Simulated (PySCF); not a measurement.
# CH7B8N ([closo-1-(CN)B8H7]2-): the cost of one run

Method: levels as typed in each script, gas phase, geometry from GFN2-xTB; program: PySCF 2.14.0.

**1. Where the work starts**

17 atoms, charge -2, spin multiplicity 1.

Bond lengths: B1–B2 1.628 Å, B1–B5 1.817 Å, B1–B6 1.814 Å, B1–B7 1.678 Å, B1–C9 1.489 Å, B2–B5 1.802 Å, B2–B6 1.798 Å, B2–B8 1.671 Å, B2–H11 1.227 Å, B3–B4 1.620 Å, B3–B5 1.670 Å, B3–B7 1.796 Å, B3–B8 1.804 Å, B3–H12 1.234 Å, B4–B6 1.670 Å, B4–B7 1.796 Å, B4–B8 1.804 Å, B4–H13 1.234 Å and more. Angles: B2–B1–B5 62.8°, B2–B1–B6 62.7°, B2–B1–B7 106.1°, B2–B1–C9 127.5°, B5–B1–B6 89.3°, B5–B1–B7 66.7°, B5–B1–C9 135.1°, B6–B1–B7 66.7°, B6–B1–C9 135.5°, B7–B1–C9 126.4°, B1–B2–B5 63.8°, B1–B2–B6 63.7°, B1–B2–B8 105.7°, B1–B2–H11 128.4°, B5–B2–B6 90.3°, B5–B2–B8 65.8°, B5–B2–H11 134.8°, B6–B2–B8 66.0° and more.

As a file:

```
B    -0.7871    0.0362   -0.0042
B     0.0727    1.4181    0.0098
B     1.8360   -0.6591    0.8059
B     1.8390   -0.6432   -0.8138
B     0.4887    0.2077    1.2787
B     0.4934    0.2328   -1.2744
B     0.3355   -1.2103   -0.0121
B     1.6781    0.9533    0.0116
C    -2.2695   -0.1090   -0.0043
N    -3.4421   -0.2174    0.0014
H    -0.3414    2.5729    0.0192
H     2.6456   -1.1689    1.5849
H     2.6515   -1.1376   -1.5998
H     0.1910    0.3953    2.4585
H     0.2000    0.4436   -2.4515
H    -0.0081   -2.3902   -0.0234
H     2.5930    1.7828    0.0220
```

**2. Excited states (BHandHLYP/6-31+g*)**

File input.py:

```python
import numpy as np
from pyscf import gto, scf, dft, tdscf
from pyscf.scf import atom_ks, atom_hf
from scipy.linalg import block_diag

def solve(mol, dm0=None, hcore=None):
    mf = (dft.UKS if mol.spin else dft.RKS)(mol, xc='bhandhlyp')
    mf.grids.level = 3
    mf = mf.density_fit(auxbasis='def2-universal-jkfit')
    mf.conv_tol, mf.max_cycle = 1e-8, 80
    if hcore is not None:
        mf.get_hcore = lambda *args: hcore
    mf.kernel(dm0)
    if not mf.converged:
        mf = mf.newton().run(mf.mo_coeff, mf.mo_occ, max_cycle=30)
    assert mf.converged, 'SCF not converged'
    return mf

mol = gto.M(atom='''
B     -0.78713     0.03625    -0.00423
B      0.07271     1.41814     0.00976
B      1.83596    -0.65908     0.80588
B      1.83895    -0.64316    -0.81382
B      0.48866     0.20771     1.27866
B      0.49337     0.23280    -1.27443
B      0.33549    -1.21032    -0.01213
B      1.67806     0.95325     0.01160
C     -2.26949    -0.10899    -0.00433
N     -3.44213    -0.21741     0.00136
H     -0.34142     2.57294     0.01915
H      2.64562    -1.16894     1.58493
H      2.65149    -1.13763    -1.59975
H      0.19097     0.39533     2.45854
H      0.20002     0.44360    -2.45149
H     -0.00809    -2.39017    -0.02342
H      2.59299     1.78283     0.02202
''', basis='6-31+g*', charge=-2, spin=0, verbose=4)
mf = solve(mol)
td = mf.TDA()
td.nstates, td.singlet, td.conv_tol = 6, True, 1e-5
td.kernel()
td.analyze()
x, y = np.array([p[0] for p in td.xy]), np.array([p[1] + 0 * p[0] for p in td.xy])
f, mu = td.oscillator_strength(), td.transition_dipole()
nto = [td.get_nto(state=i + 1, verbose=4) for i in range(len(td.e))]
# spherically averaged free atoms, for the promolecule
atm = atom_ks.get_atm_nrks(mol, xc='bhandhlyp')
pro = block_diag(*[(atm[a[0]][2] * atm[a[0]][3]) @ atm[a[0]][2].T for a in mol._atom])
np.savez('result.npz', e=td.e, f=f, ok=td.converged, w=[n[0] for n in nto], nto=[n[1] for n in nto], x=x, y=y, c=mf.mo_coeff, occ=mf.mo_occ, eps=mf.mo_energy, pro=pro, mu=mu)
```

The run is started by

```bash
OMP_NUM_THREADS=1 python input.py
```

What time and memory should one allow on 1 thread of Intel Xeon at 2.50GHz (Skylake/Cascade Lake), shared host?

About 18 min, with a peak of 1.1 GiB.
